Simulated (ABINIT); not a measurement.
# HfGe (Pm-3m) in ABINIT: equation of state

Aim: energy against volume of HfGe in PBE, for its equilibrium volume and stiffness.

Program: ABINIT 10.8.3 (patched build). These are calculated values, not measurements. Logs are shortened: lines on timing, memory, paths and dates and some standing lists are left out, and cuts for length are marked. The log counts tension as positive stress, the text compression.

**1. Starting point**

The structure is cubic, space group Pm-3m (No. 221). Conventional cell: a = 3.501 Å, b = 3.501 Å, c = 3.501 Å, α = 90.00°, β = 90.00°, γ = 90.00°. Around Hf (site symmetry m-3m) lie 8 Ge at 3.03 Å. Ge (site symmetry m-3m) has 8 Hf at 3.03 Å as nearest neighbours.

The cell was built by a generator and needn't be a form met in nature.

**2. Equation of state, PBE**

Contents of run.abi:

```
# Datasets: one volume each
ndtset 7
getwfk -1
scalecart1 3*0.9795861087
scalecart2 3*0.9864848297
scalecart3 3*0.9932883884
scalecart4 3*1.0000000000
scalecart5 3*1.0066227096
scalecart6 3*1.0131594038
scalecart7 3*1.0196128224

# Pseudopotentials
pp_dirpath "./"
pseudos "Hf.GGA_PBE-JTH.xml, Ge.GGA_PBE-JTH.xml"

# Structure
acell 6.615624781 6.615624781 6.615624781
rprim
     1.0000000000     0.0000000000     0.0000000000
     0.0000000000     1.0000000000     0.0000000000
     0.0000000000     0.0000000000     1.0000000000
ntypat 2
znucl 72 32
natom 2
typat 1 2
xred
     0.0000000000     0.0000000000     0.0000000000
     0.5000000000     0.5000000000     0.5000000000

# Plane-wave basis
ecut 22.0
pawecutdg 44.0
pawxcdev 0

# k points
kptopt 1
ngkpt 8 8 8
nshiftk 1
shiftk 0.0 0.0 0.0

# Exchange and correlation
ixc 11

# Bands and occupations
nband 17
occopt 3
tsmear 0.00183747

# SCF cycle
nstep 100
tolvrs 1.0e-9

# Output
iomode 3
prtwf 1
prtden 0
prteig 0
prtebands 0
enunit 1
```

Potentials or basis: JTH PAW PBE v2.0.

Run with:

```console
$ abinit run.abi > log 2>&1
```

run.abo:

```text
.Version 10.8.3 of ABINIT
 DATASET    1 : space group Pm -3 m (#221); Bravais cP (primitive cubic)
================================================================================
 Values of the parameters that define the memory need for DATASET  1.
     intxc =       0    ionmov =       0      iscf =      17    lmnmax =      18
     lnmax =       6     mgfft =      30  mpssoang =       3    mqgrid =    3001
     natom =       2  nloc_mem =       2    nspden =       1   nspinor =       1
    nsppol =       1      nsym =      48    n1xccc =       1    ntypat =       2
    occopt =       3   xclevel =       2
       mpw =        1364          nfft =       27000          nkpt =          35
 PAW method is used; the additional fine FFT grid is defined by:
   mgfftf=        40    nfftf =     64000
================================================================================
================================================================================
[... 71 lines left out ...]
 DATASET    7 : space group Pm -3 m (#221); Bravais cP (primitive cubic)
================================================================================
 Values of the parameters that define the memory need for DATASET  7.
     intxc =       0    ionmov =       0      iscf =      17    lmnmax =      18
     lnmax =       6     mgfft =      30  mpssoang =       3    mqgrid =    3001
     natom =       2  nloc_mem =       2    nspden =       1   nspinor =       1
    nsppol =       1      nsym =      48    n1xccc =       1    ntypat =       2
    occopt =       3   xclevel =       2
       mpw =        1528          nfft =       27000          nkpt =          35
 PAW method is used; the additional fine FFT grid is defined by:
   mgfftf=        45    nfftf =     91125
================================================================================
================================================================================

--------------------------------------------------------------------------------
------------- Echo of variables that govern the present computation ------------
--------------------------------------------------------------------------------
 -outvars: echo values of preprocessed input variables --------
            acell      6.6156247810E+00  6.6156247810E+00  6.6156247810E+00 Bohr
              amu      1.78490000E+02  7.26100000E+01
             ecut      2.20000000E+01 Hartree
           enunit           1
           getwfk          -1
              ixc          11
           jdtset        1    2    3    4    5    6    7
         kptrlatt        8    0    0      0    8    0      0    0    8
          kptrlen1     5.18445931E+01
          kptrlen2     5.22097079E+01
          kptrlen3     5.25697862E+01
          kptrlen4     5.29249982E+01
          kptrlen5     5.32755051E+01
          kptrlen6     5.36214597E+01
          kptrlen7     5.39630068E+01
            natom           2
            nband          17
           ndtset           7
            ngfft          30      30      30
          ngfftdg1         40      40      40
          ngfftdg2         40      40      40
          ngfftdg3         40      40      40
          ngfftdg4         40      40      40
          ngfftdg5         40      40      40
          ngfftdg6         45      45      45
          ngfftdg7         45      45      45
             nkpt          35
            nstep         100
             nsym          48
           ntypat           2
           occopt           3
        pawecutdg      4.40000000E+01 Hartree
         pawxcdev           0
           prtden           0
        prtebands           0
           prteig           0
            rprim1     9.7958610870E-01  0.0000000000E+00  0.0000000000E+00
                       0.0000000000E+00  9.7958610870E-01  0.0000000000E+00
                       0.0000000000E+00  0.0000000000E+00  9.7958610870E-01
            rprim2     9.8648482970E-01  0.0000000000E+00  0.0000000000E+00
                       0.0000000000E+00  9.8648482970E-01  0.0000000000E+00
                       0.0000000000E+00  0.0000000000E+00  9.8648482970E-01
            rprim3     9.9328838840E-01  0.0000000000E+00  0.0000000000E+00
                       0.0000000000E+00  9.9328838840E-01  0.0000000000E+00
                       0.0000000000E+00  0.0000000000E+00  9.9328838840E-01
            rprim4     1.0000000000E+00  0.0000000000E+00  0.0000000000E+00
                       0.0000000000E+00  1.0000000000E+00  0.0000000000E+00
                       0.0000000000E+00  0.0000000000E+00  1.0000000000E+00
            rprim5     1.0066227096E+00  0.0000000000E+00  0.0000000000E+00
                       0.0000000000E+00  1.0066227096E+00  0.0000000000E+00
                       0.0000000000E+00  0.0000000000E+00  1.0066227096E+00
            rprim6     1.0131594038E+00  0.0000000000E+00  0.0000000000E+00
                       0.0000000000E+00  1.0131594038E+00  0.0000000000E+00
                       0.0000000000E+00  0.0000000000E+00  1.0131594038E+00
            rprim7     1.0196128224E+00  0.0000000000E+00  0.0000000000E+00
                       0.0000000000E+00  1.0196128224E+00  0.0000000000E+00
                       0.0000000000E+00  0.0000000000E+00  1.0196128224E+00
          spgroup         221
           tolvrs      1.00000000E-09
           tsmear      1.83747000E-03 Hartree
            typat      1  2
           useylm           1
           xangst1     0.0000000000E+00  0.0000000000E+00  0.0000000000E+00
                       1.7146860720E+00  1.7146860720E+00  1.7146860720E+00
           xangst2     0.0000000000E+00  0.0000000000E+00  0.0000000000E+00
                       1.7267617238E+00  1.7267617238E+00  1.7267617238E+00
           xangst3     0.0000000000E+00  0.0000000000E+00  0.0000000000E+00
                       1.7386708018E+00  1.7386708018E+00  1.7386708018E+00
           xangst4     0.0000000000E+00  0.0000000000E+00  0.0000000000E+00
                       1.7504189338E+00  1.7504189338E+00  1.7504189338E+00
           xangst5     0.0000000000E+00  0.0000000000E+00  0.0000000000E+00
                       1.7620114501E+00  1.7620114501E+00  1.7620114501E+00
           xangst6     0.0000000000E+00  0.0000000000E+00  0.0000000000E+00
                       1.7734534034E+00  1.7734534034E+00  1.7734534034E+00
           xangst7     0.0000000000E+00  0.0000000000E+00  0.0000000000E+00
                       1.7847495895E+00  1.7847495895E+00  1.7847495895E+00
            xcart1     0.0000000000E+00  0.0000000000E+00  0.0000000000E+00
                       3.2402870679E+00  3.2402870679E+00  3.2402870679E+00
            xcart2     0.0000000000E+00  0.0000000000E+00  0.0000000000E+00
                       3.2631067427E+00  3.2631067427E+00  3.2631067427E+00
            xcart3     0.0000000000E+00  0.0000000000E+00  0.0000000000E+00
                       3.2856116385E+00  3.2856116385E+00  3.2856116385E+00
            xcart4     0.0000000000E+00  0.0000000000E+00  0.0000000000E+00
                       3.3078123905E+00  3.3078123905E+00  3.3078123905E+00
            xcart5     0.0000000000E+00  0.0000000000E+00  0.0000000000E+00
                       3.3297190714E+00  3.3297190714E+00  3.3297190714E+00
            xcart6     0.0000000000E+00  0.0000000000E+00  0.0000000000E+00
                       3.3513412294E+00  3.3513412294E+00  3.3513412294E+00
            xcart7     0.0000000000E+00  0.0000000000E+00  0.0000000000E+00
                       3.3726879274E+00  3.3726879274E+00  3.3726879274E+00
             xred      0.0000000000E+00  0.0000000000E+00  0.0000000000E+00
                       5.0000000000E-01  5.0000000000E-01  5.0000000000E-01
            znucl       72.00000   32.00000

================================================================================

 chkinp: Checking input parameters for consistency, jdtset=   1.

 chkinp: Checking input parameters for consistency, jdtset=   2.

 chkinp: Checking input parameters for consistency, jdtset=   3.

 chkinp: Checking input parameters for consistency, jdtset=   4.
[... 31 lines left out ...]
 getcut: wavevector=  0.0000  0.0000  0.0000  ngfft=  30  30  30
         ecut(hartree)=     22.000   => boxcut(ratio)=   2.19246

 Fine grid specifications (used for densities):

 getcut: wavevector=  0.0000  0.0000  0.0000  ngfft=  40  40  40
         ecut(hartree)=     44.000   => boxcut(ratio)=   2.06707

--- Pseudopotential description ------------------------------------------------
- pspini: atom type   1  psp file is ./Hf.GGA_PBE-JTH.xml
 Pseudopotential format is: paw10
 basis_size (lnmax)=  6 (lmn_size= 18), orbitals=   0   0   1   1   2   2
 Spheres core radius: rc_sph= 2.41119446
 Shapefunction is SIN type: shapef(r)=[sin(pi*r/rshp)/(pi*r/rshp)]**2
 Radius for shape functions =  2.41119446
 Compensation charge density is not taken into account in XC energy/potential

- pspini: atom type   2  psp file is ./Ge.GGA_PBE-JTH.xml
 Pseudopotential format is: paw10
 basis_size (lnmax)=  6 (lmn_size= 18), orbitals=   0   0   1   1   2   2
 Spheres core radius: rc_sph= 2.30476891
 Shapefunction is SIN type: shapef(r)=[sin(pi*r/rshp)/(pi*r/rshp)]**2
 Radius for shape functions =  1.99988291
 Compensation charge density is not taken into account in XC energy/potential

   2.94038688E+03                                ecore*ucvol(ha*bohr**3)
--------------------------------------------------------------------------------

================================================================================

--- !BeginCycle
iteration_state: {dtset: 1, }
solver: {iscf: 17, nstep: 100, nline: 4, wfoptalg: 10, }
tolerances: {tolvrs: 1.00E-09, }
...

     iter   Etot(hartree)      deltaE(h)  residm     nres2
 ETOT  1  -144.04658568669    -1.440E+02 3.391E+01 1.694E+00
 ETOT  2  -145.64220144635    -1.596E+00 1.950E-01 1.481E+00
 ETOT  3  -145.63377792784     8.424E-03 3.978E-02 2.164E-01
 ETOT  4  -145.63286324175     9.147E-04 4.086E-02 1.125E-02
 ETOT  5  -145.63294068765    -7.745E-05 1.191E-02 6.668E-04
 ETOT  6  -145.63293704838     3.639E-06 2.822E-02 1.301E-04
 ETOT  7  -145.63293669274     3.556E-07 3.563E-03 2.389E-05
 ETOT  8  -145.63293659085     1.019E-07 5.913E-03 3.884E-06
 ETOT  9  -145.63293656939     2.146E-08 1.154E-03 3.186E-08
 ETOT 10  -145.63293656982    -4.297E-10 4.832E-03 3.899E-09
 ETOT 11  -145.63293656983    -1.276E-11 8.152E-04 4.336E-10
[... 1209 lines left out ...]
 Cartesian components of stress tensor (hartree/bohr^3)
  sigma(1 1)=  5.12896934E-04  sigma(3 2)=  0.00000000E+00
  sigma(2 2)=  5.12896934E-04  sigma(3 1)=  0.00000000E+00
  sigma(3 3)=  5.12896934E-04  sigma(2 1)=  0.00000000E+00

-Cartesian components of stress tensor (GPa)         [Pressure= -1.5090E+01 GPa]
- sigma(1 1)=  1.50899488E+01  sigma(3 2)=  0.00000000E+00
- sigma(2 2)=  1.50899488E+01  sigma(3 1)=  0.00000000E+00
- sigma(3 3)=  1.50899488E+01  sigma(2 1)=  0.00000000E+00

== END DATASET(S) ==============================================================
================================================================================

 -outvars: echo values of variables after computation  --------
            acell      6.6156247810E+00  6.6156247810E+00  6.6156247810E+00 Bohr
           etotal1    -1.4563293657E+02
           etotal2    -1.4563142119E+02
           etotal3    -1.4562959153E+02
           etotal4    -1.4562747669E+02
           etotal5    -1.4562512430E+02
           etotal6    -1.4562253420E+02
           etotal7    -1.4561975747E+02
            fcart1    -0.0000000000E+00 -0.0000000000E+00 -0.0000000000E+00
                      -0.0000000000E+00 -0.0000000000E+00 -0.0000000000E+00
            fcart2    -0.0000000000E+00 -0.0000000000E+00 -0.0000000000E+00
                      -0.0000000000E+00 -0.0000000000E+00 -0.0000000000E+00
            fcart3    -0.0000000000E+00 -0.0000000000E+00 -0.0000000000E+00
                      -0.0000000000E+00 -0.0000000000E+00 -0.0000000000E+00
            fcart4    -0.0000000000E+00 -0.0000000000E+00 -0.0000000000E+00
                      -0.0000000000E+00 -0.0000000000E+00 -0.0000000000E+00
            fcart5    -0.0000000000E+00 -0.0000000000E+00 -0.0000000000E+00
                      -0.0000000000E+00 -0.0000000000E+00 -0.0000000000E+00
            fcart6    -0.0000000000E+00 -0.0000000000E+00 -0.0000000000E+00
                      -0.0000000000E+00 -0.0000000000E+00 -0.0000000000E+00
            fcart7    -0.0000000000E+00 -0.0000000000E+00 -0.0000000000E+00
                      -0.0000000000E+00 -0.0000000000E+00 -0.0000000000E+00
            rprim1     9.7958610870E-01  0.0000000000E+00  0.0000000000E+00
[... 30 lines left out ...]
           strten6     4.8158432282E-04  4.8158432282E-04  4.8158432282E-04
                       0.0000000000E+00  0.0000000000E+00  0.0000000000E+00
           strten7     5.1289693413E-04  5.1289693413E-04  5.1289693413E-04
                       0.0000000000E+00  0.0000000000E+00  0.0000000000E+00
           xangst1     0.0000000000E+00  0.0000000000E+00  0.0000000000E+00
                       1.7146860720E+00  1.7146860720E+00  1.7146860720E+00
           xangst2     0.0000000000E+00  0.0000000000E+00  0.0000000000E+00
                       1.7267617238E+00  1.7267617238E+00  1.7267617238E+00
           xangst3     0.0000000000E+00  0.0000000000E+00  0.0000000000E+00
                       1.7386708018E+00  1.7386708018E+00  1.7386708018E+00
           xangst4     0.0000000000E+00  0.0000000000E+00  0.0000000000E+00
                       1.7504189338E+00  1.7504189338E+00  1.7504189338E+00
           xangst5     0.0000000000E+00  0.0000000000E+00  0.0000000000E+00
                       1.7620114501E+00  1.7620114501E+00  1.7620114501E+00
           xangst6     0.0000000000E+00  0.0000000000E+00  0.0000000000E+00
                       1.7734534034E+00  1.7734534034E+00  1.7734534034E+00
           xangst7     0.0000000000E+00  0.0000000000E+00  0.0000000000E+00
                       1.7847495895E+00  1.7847495895E+00  1.7847495895E+00
             xred      0.0000000000E+00  0.0000000000E+00  0.0000000000E+00
                       5.0000000000E-01  5.0000000000E-01  5.0000000000E-01
 Calculation completed.
```

It took 2.8 min on 1 thread of Arm Neoverse V1, shared host; peak memory 0.17 GiB.

Results:

```
Equilibrium volume : 18.81 Å³/atom (rough: see the caveat)
Bulk modulus       : 113 GPa (rough)
```

Energy against volume, from the lowest point:
| volume (Å³/atom) | energy (meV/atom) |
| --- | --- |
| 20.166 | 0.00 |
| 20.595 | 20.62 |
| 21.024 | 45.51 |
| 21.453 | 74.29 |
| 21.882 | 106.29 |
| 22.311 | 141.53 |
| 22.740 | 179.31 |

Caveat: pressures at fixed basis lie under the slope of the energies; the minimum lies near or beyond the end of the volumes run.
